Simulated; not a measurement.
**Si2SnGe: optical response**

The task, for Si2SnGe: find the equilibrium cell, tighten the relaxation for response calculations, get the dielectric function and estimate band transport.

Computed with an electronic-structure code (DFT PBEsol, scalar-relativistic, plane waves, PAW, unless a step's input says otherwise).

**1. The structure to begin with**

It takes space group R3m (No. 160, trigonal). The conventional cell has a = 4.043 Å, b = 4.043 Å, c = 19.808 Å, α = 90.00°, β = 90.00°, γ = 120.00°. Around Si (site symmetry 3m) lie 1 Ge at 2.48 Å and 3 Sn at 2.48 Å. Around Si (site symmetry 3m) lie 1 Sn at 2.48 Å and 3 Ge at 2.48 Å. Around Sn (site symmetry 3m) lie 4 Si at 2.48 Å. Ge (site symmetry 3m) is surrounded by 4 Si at 2.48 Å.

As a file:

```cif
data_structure
_symmetry_space_group_name_H-M 'R3m:H'
_symmetry_Int_Tables_number 160
_cell_length_a 4.0433
_cell_length_b 4.0433
_cell_length_c 19.8080
_cell_angle_alpha 90.000
_cell_angle_beta 90.000
_cell_angle_gamma 120.000
_cell_volume 280.44
loop_
_atom_site_label
_atom_site_type_symbol
_atom_site_symmetry_multiplicity
_atom_site_Wyckoff_symbol
_atom_site_fract_x
_atom_site_fract_y
_atom_site_fract_z
_atom_site_occupancy
Si1 Si 3 a 0.00000 0.00000 0.00000 1
Si2 Si 3 a 0.33333 0.66667 0.16667 1
Sn1 Sn 3 a 0.33333 0.66667 0.29167 1
Ge1 Ge 3 a 0.00000 0.00000 0.12500 1
```

This is a trial structure built by rule; it need not be a known or stable form of this composition.

**2. A first look at the start**

input.yaml

```yaml
crystal:
  lattice:
    - [2.021648459, 1.167199282, 6.6026762183]
    - [-2.021648459, 1.167199282, 6.6026762183]
    - [0.0, -2.334398564, 6.6026762183]
  atoms:
    - { symbol: Si, position: [0.0, 0.0, 0.0] }
    - { symbol: Si, position: [0.5, 0.5, 0.5] }
    - { symbol: Sn, position: [0.625, 0.625, 0.625] }
    - { symbol: Ge, position: [0.125, 0.125, 0.125] }
basis:
  ecutwfc: 420
kpoints:
  mp_grid: { grid: [6, 6, 6] }
hamiltonian:
  xc: pbesol
scf:
  occupations: { method: gaussian, width: 0.1 }
output:
  forces: true
  stress: true
  eigenvalues: true
```

On the command line:

```
$ dft run input.yaml --threads 2 --pin off --max-ram 6144MiB --backend cpu --events-out ev --progress --plain --runs-dir out
```

What it wrote, cut to the lines that bear on the results:

```text
[...]
SCF converged after 7 iterations
Free energy (F): -11445.559383 eV
[...]
E sigma→0 (E₀):  -11445.559283 eV
Entropy (-TS):   -0.000200 eV (-0.050 meV/atom)
Fermi energy:    7.885638 eV
[...]
--- Forces (eV/Å), atoms counted from 1 ---
  atom   1  Si     0.00000000    -0.00000000     1.37506445
  atom   2  Si    -0.00000000     0.00000000    -1.41356108
  atom   3  Sn     0.00000000     0.00000000     0.14456526
  atom   4  Ge    -0.00000000    -0.00000000    -0.10607156
[...]
--- Stress (GPa, compression-positive) ---
        3.089548       0.000000       0.000000
        0.000000       3.089548      -0.000000
        0.000000      -0.000000       2.756856
  P = ⅓ Tr σ = 2.9787 GPa (29.787 kbar)
--- Band table (eV; the first three rows and the last of 32) ---
  k-point 0: bands = ["-16.7545", "-16.7514", "-16.7514", "-16.7329", "-16.7329", "-13.6971", "-13.6796", "-13.6796", "-13.6053", "-13.6053", "-4.3214", "-2.1997", "0.6175", "6.3867", "6.3867", "7.7163", "7.7496", "7.7496", "8.0516", "9.3929", "10.0321", "10.0463"]
[...]
```

It took 3.6 s on 2 threads of Arm Neoverse V2, shared host; peak memory 0.36 GiB.

Read-out: pressure 3.0 GPa, largest force 1.41 eV/Å, gap on this mesh 0.28 eV. Stress or forces are large, so a loose relaxation on a coarse mesh comes first.

**3. A loose first relaxation**

Changes to input.yaml since step 2:

```diff
@@ -22 +22,6 @@
   eigenvalues: true
+relax:
+  adjacent_minimum: "off"
+  f_tol: 0.05
+  max_steps: 80
+  cell: { stress_tol: 0.5 }
```

On the command line:

```
$ dft run input.yaml --threads 2 --pin off --max-ram 6144MiB --backend cpu --events-out ev --progress --plain --runs-dir out
```

What it wrote:

```text
Warning: RAYON_NUM_THREADS=2 ignored (pool sized by the plan → 2); use --threads N
basis.fft_grid_basis auto: the FFT boxes are laid along the combinations [[1, 0, -1], [0, 1, -1], [0, 0, 1]] of the cell's own vectors, 4.043, 4.043 and 7.003 Å long. The dense box has 30×30×48 points. Along the cell's own vectors, as sized, it would have 48×48×48, 2.56 times as many. Of the 6 symmetry operations that the crystal satisfies within crystal.symmetry.tolerance (time reversal apart; of a slab, those that keep its plane) the dense box along the cell's own vectors carries 6, and the one as laid loses 4 of those. basis.fft_grid_basis: typed keeps the cell's own vectors: state it where this run's energies or levels are differenced outside the engine with another run's, or held beside a run that keeps those vectors.
Engine: dft, aarch64-unknown-linux-gnu
Pseudopotentials: kind: paw
Pseudopotential: Si, paw, valence charge 4, recommended cutoff 420 eV (normal), Si.paw
Pseudopotential: Sn, paw, valence charge 14, recommended cutoff 420 eV (normal), Sn.paw
Pseudopotential: Ge, paw, valence charge 14, recommended cutoff 420 eV (normal), Ge.paw
Functional definition: PBEsol
  exchange = pbesol_x
  correlation = pbesol_c
Crystal: 4 atoms, lattice volume = 93.481 Å³
Basis set: ecut = 420 eV, 1853 PW (Γ), FFT grids on a1−a3, a2−a3, a3, exchange–correlation on 60×60×96 points (8 copies of the dense FFT grid, shifted against one another)
Bands: 22, of which v1, the nominal top of the filled ones, is band 18 counted from 1 (17 counted from 0)
Symmetry: 6 space group operations
Space group: R3m (ITA 160), of the structure as read, at distance tolerance 4.5e-5 Å
k-points: 32 of 216 (time reversal used)
Non-local potential: Si, projectors of the file, l = 0: 2, l = 1: 2, l = 2: 2
Non-local potential: Sn, projectors of the file, l = 0: 2, l = 1: 2, l = 2: 2, l = 3: 2
Non-local potential: Ge, projectors of the file, l = 0: 2, l = 1: 2, l = 2: 3, l = 3: 1
PAW form: soft (Blöchl's): semilocal exchange-correlation on the pseudo side does not see the compensation charge
PAW frozen core: Si, regenerated for the run's functional, and the local potential with it (the file was generated under x = pbe(κ = 0.804, μ = 0.2195149727645171), c = pbe(β = 0.06672455060314922))
PAW frozen core: Sn, regenerated for the run's functional, and the local potential with it (the file was generated under x = pbe(κ = 0.804, μ = 0.2195149727645171), c = pbe(β = 0.06672455060314922))
PAW frozen core: Ge, regenerated for the run's functional, and the local potential with it (the file was generated under x = pbe(κ = 0.804, μ = 0.2195149727645171), c = pbe(β = 0.06672455060314922))
PAW one-centre angular grid: Si, 110 points (default); XC on 64 Gauss nodes
PAW one-centre angular grid: Sn, 590 points (default); XC on 64 Gauss nodes
PAW one-centre angular grid: Ge, 590 points (default); XC on 64 Gauss nodes
Initial density: superposition of atomic densities (neutral atoms: chi_scale 0, normalization atom), corrected by the library's trained network
Initial wavefunctions: pseudopotential atomic-orbital guess
Functional: x = pbesol(κ = 0.804, μ = 0.12345679012345678), c = pbesol(β = 0.046)
SCF iter   1: F=—  HF=-11445.565156 eV  |F-HF|=—  |Δ(HF+E_count)|=         —  Δρ=3.03e-3  dr2=1.53e-2  ethr=1.77e-3  ⟨swp⟩=6.3  Hψ=3664  notcnv=0
preconditioner: auto → Resta (q_TF=auto, 2.327 Å⁻¹)  ε∞=4.9  [insulator: Δε(μ)=0.290 eV  Ē_g=7.757 eV  σ=0.100 eV  W_gap=0.96  n_scr=22 (ndim 8)  ℏωp=15.4 eV  f_vac=0.005  D(μ)=0.04/eV (n_scr^D=0)  ε∞_Penn≈4.9]
SCF iter   2: F=—  HF=-11445.560451 eV  |F-HF|=—  |Δ(HF+E_count)|=   4.70e-3  Δρ=1.76e-3  dr2=4.34e-3  ethr=4.24e-5  ⟨swp⟩=2.2  Hψ=1160  notcnv=0
SCF iter   3: F=—  HF=-11445.559482 eV  |F-HF|=—  |Δ(HF+E_count)|=   9.69e-4  Δρ=5.80e-4  dr2=2.71e-4  ethr=1.21e-5  ⟨swp⟩=2.0  Hψ=1120  notcnv=0
SCF iter   4: F=—  HF=-11445.559373 eV  |F-HF|=—  |Δ(HF+E_count)|=   1.09e-4  Δρ=2.10e-4  dr2=5.67e-5  ethr=7.53e-7  ⟨swp⟩=2.0  Hψ=1274  notcnv=0
SCF iter   5: F=—  HF=-11445.559383 eV  |F-HF|=—  |Δ(HF+E_count)|=   1.04e-5  Δρ=8.22e-5  dr2=8.13e-6  ethr=1.57e-7  ⟨swp⟩=2.0  Hψ=1278  notcnv=0
SCF iter   6: F=—  HF=-11445.559383 eV  |F-HF|=—  |Δ(HF+E_count)|=   4.53e-9  Δρ=4.34e-5  dr2=1.46e-6  ethr=2.26e-8  ⟨swp⟩=2.0  Hψ=1280  notcnv=0
SCF iter   7: F=-11445.559383 eV  HF=-11445.559383 eV  |F-HF|=4.96e-8  |Δ(HF+E_count)|=   4.02e-7  Δρ=6.76e-6  dr2=4.07e-8  ethr=2.78e-10  ⟨swp⟩=4.9  Hψ=3718  notcnv=0
SCF 1 converged in 7 iterations: F = -11445.559383 eV  dr2 = 4.07e-8
relax step   1: F+E_penalty+E_count = -11445.55938266 eV  Δ(F+E_penalty+E_count) = +0.000e0 eV  max|allowed force component| = 1.414e0 eV/Å  Δτ_max = 0.0000 Å  P = +2.979 GPa  Ω = 93.481 Å³  (7 SCF iters, dr2 threshold 1.00e-7 eV, accepted)
Crystal: 4 atoms, lattice volume = 97.337 Å³
Basis set: ecut = 420 eV, 1901 PW (Γ), FFT grids on a1−a3, a2−a3, a3, exchange–correlation on 60×60×96 points (8 copies of the dense FFT grid, shifted against one another)
Initial density: handed on by an earlier stage of this run
Initial wavefunctions: those handed on with the density
iter 1 solved again at ethr=2.13e-4 eV; its pass at ethr=3.10e-3 eV (dr2=7.68e-2 eV) is discarded
SCF iter   1: F=—  HF=-11445.712653 eV  |F-HF|=—  |Δ(HF+E_count)|=         —  Δρ=6.23e-3  dr2=7.78e-2  ethr=2.13e-4  ⟨swp⟩=1.0  Hψ=4288  notcnv=0
preconditioner: auto → Kerker (q_TF=auto, 2.312 Å⁻¹)  [metal: Δε(μ)=0.032 eV  Ē_g=7.554 eV  σ=0.100 eV  W_gap=0.18  n_scr=22 (ndim 8)  ℏωp=15.1 eV  f_vac=0.009  D(μ)=0.50/eV (n_scr^D=2)]
SCF iter   2: F=—  HF=-11445.703734 eV  |F-HF|=—  |Δ(HF+E_count)|=   8.92e-3  Δρ=3.91e-3  dr2=3.51e-2  ethr=2.13e-4  ⟨swp⟩=1.0  Hψ=705  notcnv=0
SCF iter   3: F=—  HF=-11445.696997 eV  |F-HF|=—  |Δ(HF+E_count)|=   6.74e-3  Δρ=7.64e-4  dr2=2.30e-3  ethr=9.75e-5  ⟨swp⟩=2.0  Hψ=848  notcnv=0
SCF iter   4: F=—  HF=-11445.696849 eV  |F-HF|=—  |Δ(HF+E_count)|=   1.48e-4  Δρ=4.92e-4  dr2=5.83e-4  ethr=6.40e-6  ⟨swp⟩=2.6  Hψ=1211  notcnv=0
SCF iter   5: F=—  HF=-11445.696669 eV  |F-HF|=—  |Δ(HF+E_count)|=   1.79e-4  Δρ=1.82e-4  dr2=8.98e-5  ethr=1.62e-6  ⟨swp⟩=2.0  Hψ=1270  notcnv=0
SCF iter   6: F=—  HF=-11445.696640 eV  |F-HF|=—  |Δ(HF+E_count)|=   2.96e-5  Δρ=8.28e-5  dr2=1.21e-5  ethr=2.50e-7  ⟨swp⟩=2.0  Hψ=1279  notcnv=0
SCF iter   7: F=—  HF=-11445.696643 eV  |F-HF|=—  |Δ(HF+E_count)|=   3.74e-6  Δρ=2.92e-5  dr2=1.77e-6  ethr=3.35e-8  ⟨swp⟩=3.0  Hψ=1297  notcnv=0
SCF iter   8: F=-11445.696645 eV  HF=-11445.696645 eV  |F-HF|=1.09e-7  |Δ(HF+E_count)|=   1.05e-6  Δρ=9.80e-6  dr2=1.68e-7  ethr=1.11e-9  ⟨swp⟩=7.0  Hψ=3286  notcnv=0
SCF 2 converged in 8 iterations: F = -11445.696645 eV  dr2 = 1.68e-7
relax step   2: F+E_penalty+E_count = -11445.69664465 eV  Δ(F+E_penalty+E_count) = -1.373e-1 eV  max|allowed force component| = 4.526e-1 eV/Å  Δτ_max = 0.1428 Å  P = -0.682 GPa  Ω = 97.337 Å³  energy of the carried Pulay correction = -7.313e-4 eV  (8 SCF iters, dr2 threshold 4.00e-7 eV, accepted)
Crystal: 4 atoms, lattice volume = 96.747 Å³
iter 1 solved again at ethr=7.14e-6 eV; its pass at ethr=3.10e-3 eV (dr2=2.57e-3 eV) is discarded
SCF iter   1: F=—  HF=-11445.718874 eV  |F-HF|=—  |Δ(HF+E_count)|=         —  Δρ=1.64e-3  dr2=2.76e-3  ethr=7.14e-6  ⟨swp⟩=2.5  Hψ=4379  notcnv=0
preconditioner: auto → Resta (q_TF=auto, 2.314 Å⁻¹)  ε∞=5.0  [insulator: Δε(μ)=0.102 eV  Ē_g=7.593 eV  σ=0.100 eV  W_gap=0.52  n_scr=22 (ndim 8)  ℏωp=15.1 eV  f_vac=0.002  D(μ)=0.35/eV (n_scr^D=0)  ε∞_Penn≈5.0]
SCF iter   2: F=—  HF=-11445.718417 eV  |F-HF|=—  |Δ(HF+E_count)|=   4.57e-4  Δρ=9.46e-4  dr2=8.56e-4  ethr=7.14e-6  ⟨swp⟩=1.4  Hψ=718  notcnv=0
SCF iter   3: F=—  HF=-11445.718234 eV  |F-HF|=—  |Δ(HF+E_count)|=   1.83e-4  Δρ=1.24e-4  dr2=3.13e-5  ethr=2.38e-6  ⟨swp⟩=2.3  Hψ=889  notcnv=0
SCF iter   4: F=—  HF=-11445.718238 eV  |F-HF|=—  |Δ(HF+E_count)|=   4.46e-6  Δρ=4.99e-5  dr2=3.30e-6  ethr=8.69e-8  ⟨swp⟩=2.1  Hψ=1282  notcnv=0
SCF iter   5: F=—  HF=-11445.718238 eV  |F-HF|=—  |Δ(HF+E_count)|=   2.55e-7  Δρ=2.45e-5  dr2=6.14e-7  ethr=1.11e-9  ⟨swp⟩=7.2  Hψ=3675  notcnv=0
SCF iter   6: F=-11445.718238 eV  HF=-11445.718238 eV  |F-HF|=2.70e-8  |Δ(HF+E_count)|=   1.37e-7  Δρ=6.13e-6  dr2=5.16e-8  ethr=1.11e-9  ⟨swp⟩=5.6  Hψ=3121  notcnv=0
SCF 3 converged in 6 iterations: F = -11445.718238 eV  dr2 = 5.16e-8
relax step   3: F+E_penalty+E_count = -11445.71823815 eV  Δ(F+E_penalty+E_count) = -2.159e-2 eV  max|allowed force component| = 1.277e-1 eV/Å  Δτ_max = 0.0366 Å  P = -0.235 GPa  Ω = 96.747 Å³  energy of the carried Pulay correction = -6.214e-4 eV  (6 SCF iters, dr2 threshold 4.00e-7 eV, accepted)
Crystal: 4 atoms, lattice volume = 96.450 Å³
iter 1 solved again at ethr=9.53e-7 eV; its pass at ethr=3.10e-3 eV (dr2=3.43e-4 eV) is discarded
SCF iter   1: F=—  HF=-11445.719545 eV  |F-HF|=—  |Δ(HF+E_count)|=         —  Δρ=6.26e-4  dr2=3.88e-4  ethr=9.53e-7  ⟨swp⟩=2.7  Hψ=4148  notcnv=0
preconditioner: auto → Kerker (q_TF=auto, 2.315 Å⁻¹)  [metal: Δε(μ)=0.115 eV  Ē_g=7.608 eV  σ=0.100 eV  W_gap=0.49  n_scr=22 (ndim 8)  ℏωp=15.1 eV  f_vac=0.002  D(μ)=0.23/eV (n_scr^D=0)]
SCF iter   2: F=—  HF=-11445.719495 eV  |F-HF|=—  |Δ(HF+E_count)|=   5.01e-5  Δρ=3.80e-4  dr2=1.86e-4  ethr=9.53e-7  ⟨swp⟩=1.0  Hψ=705  notcnv=0
SCF iter   3: F=—  HF=-11445.719443 eV  |F-HF|=—  |Δ(HF+E_count)|=   5.24e-5  Δρ=7.04e-5  dr2=1.58e-5  ethr=5.16e-7  ⟨swp⟩=2.0  Hψ=923  notcnv=0
SCF iter   4: F=—  HF=-11445.719442 eV  |F-HF|=—  |Δ(HF+E_count)|=   9.57e-7  Δρ=4.54e-5  dr2=4.82e-6  ethr=4.38e-8  ⟨swp⟩=2.1  Hψ=1243  notcnv=0
SCF iter   5: F=—  HF=-11445.719440 eV  |F-HF|=—  |Δ(HF+E_count)|=   1.77e-6  Δρ=1.57e-5  dr2=7.99e-7  ethr=1.34e-8  ⟨swp⟩=2.0  Hψ=1269  notcnv=0
SCF iter   6: F=-11445.719440 eV  HF=-11445.719440 eV  |F-HF|=4.20e-8  |Δ(HF+E_count)|=   1.14e-7  Δρ=7.98e-6  dr2=1.43e-7  ethr=1.11e-9  ⟨swp⟩=6.2  Hψ=3047  notcnv=0
SCF 4 converged in 6 iterations: F = -11445.719440 eV  dr2 = 1.43e-7
relax step   4: F+E_penalty+E_count = -11445.71943991 eV  Δ(F+E_penalty+E_count) = -1.202e-3 eV  max|allowed force component| = 3.948e-2 eV/Å  Δτ_max = 0.0143 Å  P = -0.010 GPa  Ω = 96.450 Å³  energy of the carried Pulay correction = -5.658e-4 eV  (6 SCF iters, dr2 threshold 4.00e-7 eV, accepted)
Initial wavefunctions: pseudopotential atomic-orbital guess (no wavefunctions were taken with the density)
iter 1 solved again at ethr=6.41e-7 eV; its pass at ethr=3.10e-3 eV (dr2=2.31e-4 eV) is discarded
SCF iter   1: F=—  HF=-11445.718247 eV  |F-HF|=—  |Δ(HF+E_count)|=         —  Δρ=4.92e-4  dr2=5.35e-6  ethr=6.41e-7  ⟨swp⟩=3.1  Hψ=5292  notcnv=0
preconditioner: auto → Kerker (q_TF=auto, 2.315 Å⁻¹)  [metal: Δε(μ)=0.111 eV  Ē_g=7.609 eV  σ=0.100 eV  W_gap=0.47  n_scr=22 (ndim 8)  ℏωp=15.1 eV  f_vac=0.003  D(μ)=0.22/eV (n_scr^D=0)]
SCF iter   2: F=—  HF=-11445.719598 eV  |F-HF|=—  |Δ(HF+E_count)|=   1.35e-3  Δρ=2.49e-4  dr2=1.34e-6  ethr=1.49e-8  ⟨swp⟩=2.6  Hψ=1242  notcnv=0
SCF iter   3: F=—  HF=-11445.720014 eV  |F-HF|=—  |Δ(HF+E_count)|=   4.16e-4  Δρ=1.70e-5  dr2=6.17e-8  ethr=3.73e-9  ⟨swp⟩=2.0  Hψ=936  notcnv=0
SCF iter   4: F=—  HF=-11445.720016 eV  |F-HF|=—  |Δ(HF+E_count)|=   1.74e-6  Δρ=3.51e-6  dr2=2.94e-8  ethr=1.71e-10  ⟨swp⟩=2.0  Hψ=1212  notcnv=0
SCF iter   5: F=—  HF=-11445.720016 eV  |F-HF|=—  |Δ(HF+E_count)|=  7.06e-10  Δρ=2.14e-6  dr2=1.50e-8  ethr=8.17e-11  ⟨swp⟩=2.0  Hψ=864  notcnv=0
SCF iter   6: F=-11445.720016 eV  HF=-11445.720016 eV  |F-HF|=8.91e-10  |Δ(HF+E_count)|=   1.21e-9  Δρ=7.79e-7  dr2=2.36e-9  ethr=1.11e-11  ⟨swp⟩=3.2  Hψ=2696  notcnv=0
SCF 5 converged in 6 iterations: F = -11445.720016 eV  dr2 = 2.36e-9
relax step   5: F+E_penalty+E_count = -11445.72001579 eV  Δ(F+E_penalty+E_count) = -5.759e-4 eV  max|allowed force component| = 3.953e-2 eV/Å  Δτ_max = 0.0000 Å  P = -0.006 GPa  Ω = 96.450 Å³  stress off target by 1.39e-1 GPa  SCF on the basis re-selected at this cell (its energy is not comparable with the rows above)  (6 SCF iters)
basis re-selected at this cell: Δ(F+E_penalty+E_count) = -5.759e-4 eV, ΔP = +0.004 GPa vs the last step (what re-selecting the basis moved, of the pressure what is left beyond the Pulay correction that the steps carried, after the strain that the cell walked since its last selection, with what the two solves' SCF thresholds leave and, on support functions, any second-order correction that the steps lacked; it is no measure of the basis error at this ecutwfc). This SCF's stress stands 1.39e-1 GPa from its target on what of the cell is left free (relax.cell.stress_tol is 5.00e-1 GPa) and its largest allowed force component is 3.95e-2 eV/Å (relax.f_tol is 5.00e-2 eV/Å): within both
SCF converged after 6 iterations
Free energy (F): -11445.720016 eV
Harris-Foulkes:  -11445.720016 eV  (|F-HF|=8.91e-10)
Internal energy: -11445.718912 eV  (E = F + TS)
E sigma→0 (E₀):  -11445.719464 eV
Entropy (-TS):   -0.001104 eV (-0.276 meV/atom)
Fermi energy:    7.500725 eV
--- Per-component energies (eV) ---
  E_band       = -275.494197
  E_kinetic    = 378.936396
  E_local      = -3866.941068  (includes V_loc(G=0)·N_el)
  E_nonlocal   = 442.256442
  E_hartree    = 1850.845619
  E_xc         = -562.270242
  E_vxc        = -253.896204  (∫ρ·V_xc dr)
  E_paw        = -7044.736461  (= ΣΔE_a)
  E_vpaw       = -677.542270  (= ΣTr[D̂ρ^β])
  E_aug_tail   = 0.000276  (compensation charges beyond the density's cutoff)
  E_ewald      = -2645.075772
  E_core_change = 1.265897  (= ΣΔE_core)
  E_smearing   = -0.001104  (= −TS)
  E_closure    = -0.000000  (closes the sum)
  Σ components = -11445.720016   (vs F -11445.720016, Δ=0.00e0)
--- Forces (eV/Å), atoms counted from 1 ---
  atom   1  Si     0.00000000    -0.00000000     0.01067050
  atom   2  Si     0.00000000    -0.00000000    -0.03952989
  atom   3  Sn     0.00000000     0.00000000     0.00731987
  atom   4  Ge    -0.00000000    -0.00000000     0.02154221
  max |Σ_I F_I| component: 2.69e-6 eV/Å
--- Stress (GPa, compression-positive) ---
        0.061094      -0.000000       0.000000
        0.000000       0.061094       0.000000
        0.000000       0.000000      -0.139291
  P = ⅓ Tr σ = -0.0057 GPa (-0.057 kbar)
--- Band table (eV; the first three rows and the last of 32) ---
  k-point 0: bands = ["-17.2536", "-17.2490", "-17.2490", "-17.2282", "-17.2282", "-13.8481", "-13.8459", "-13.8459", "-13.7871", "-13.7871", "-4.5290", "-2.3803", "0.3593", "5.9239", "5.9239", "7.2340", "7.3974", "7.5083", "7.5083", "8.8667", "9.6375", "9.6375"]
  k-point 1: bands = ["-17.2529", "-17.2491", "-17.2478", "-17.2286", "-17.2280", "-13.8517", "-13.8407", "-13.8407", "-13.7893", "-13.7854", "-4.2351", "-2.1234", "0.4707", "4.1140", "5.2682", "5.5489", "6.6011", "6.7114", "8.7172", "9.5042", "9.7077", "10.6777"]
  k-point 2: bands = ["-17.2526", "-17.2486", "-17.2456", "-17.2294", "-17.2276", "-13.8588", "-13.8323", "-13.8311", "-13.7927", "-13.7801", "-3.3946", "-1.5124", "0.2850", "2.5970", "3.1804", "5.0108", "5.2294", "5.7951", "8.4757", "9.2711", "10.4913", "11.6973"]
  k-point 31: bands = ["-17.2536", "-17.2490", "-17.2490", "-17.2282", "-17.2282", "-13.8480", "-13.8459", "-13.8459", "-13.7871", "-13.7871", "-4.0650", "-3.4560", "2.9821", "3.3009", "6.1254", "6.1254", "6.9591", "6.9591", "7.6837", "9.1043", "10.3986", "10.3986"]
--- Relaxed structure (4 steps of the walk, 4 accepted, 1 SCFs on fresh bases) ---
  F+E_penalty+E_count = -11445.72001579 eV   max|allowed force component| = 3.953e-2 eV/Å   (the final SCF, on the basis selected at the relaxed cell)
  cell:  # Å, volume = 96.4500 Å³
    - [2.040903888981327, 1.1783164096935232, 6.684459389926532]
    - [-2.040903888981327, 1.1783164096935232, 6.684459389926532]
    - [4.531075043114491e-18, -2.3566328193870465, 6.684459389926532]
  atoms:
    - { symbol: Si, position: [0.005162396824292558, 0.005162396824292557, 0.00516239682429256] }
    - { symbol: Si, position: [0.49535667901138175, 0.49535667901138175, 0.49535667901138175] }
    - { symbol: Sn, position: [0.6246138996042851, 0.6246138996042851, 0.6246138996042851] }
    - { symbol: Ge, position: [0.12486702456004077, 0.12486702456004077, 0.12486702456004077] }
```

Run time: 21 s. Hardware: 2 threads of Arm Neoverse V2, shared host; peak memory 0.38 GiB.

Relaxation path:

```
step  energy from step 1 (eV/cell)  largest force component (eV/Å)  pressure (GPa)  volume (Å³)
   1                        0.0000                          1.4136            2.98        93.48
   2                       -0.1373                          0.4526           -0.68        97.34
   3                       -0.1589                          0.1277           -0.24        96.75
   4                       -0.1601                          0.0395           -0.01        96.45
   5                       -0.1606                          0.0395           -0.01        96.45
```

Step 1 is the start. Step 5 repeats the geometry before it on a plane-wave basis chosen anew for that cell, so its energy need not be comparable with the rows above.

Lengths and angles in the start's conventional setting:

|  | before | after | change |
| --- | --- | --- | --- |
| a (Å) | 4.043 | 4.082 | +1.0 % |
| b (Å) | 4.043 | 4.082 | +1.0 % |
| c (Å) | 19.808 | 20.053 | +1.2 % |
| volume (Å³/atom) | 23.37 | 24.11 | +3.2 % |
| shortest distance (Å) | 2.476 | 2.400 | -3.1 % |
| space group (0.01 Å) | R3m | R3m | same |

The run keeps the 6 symmetry operations of the start, so it could not have lowered the symmetry.

(Continued in part 2 of 4.)
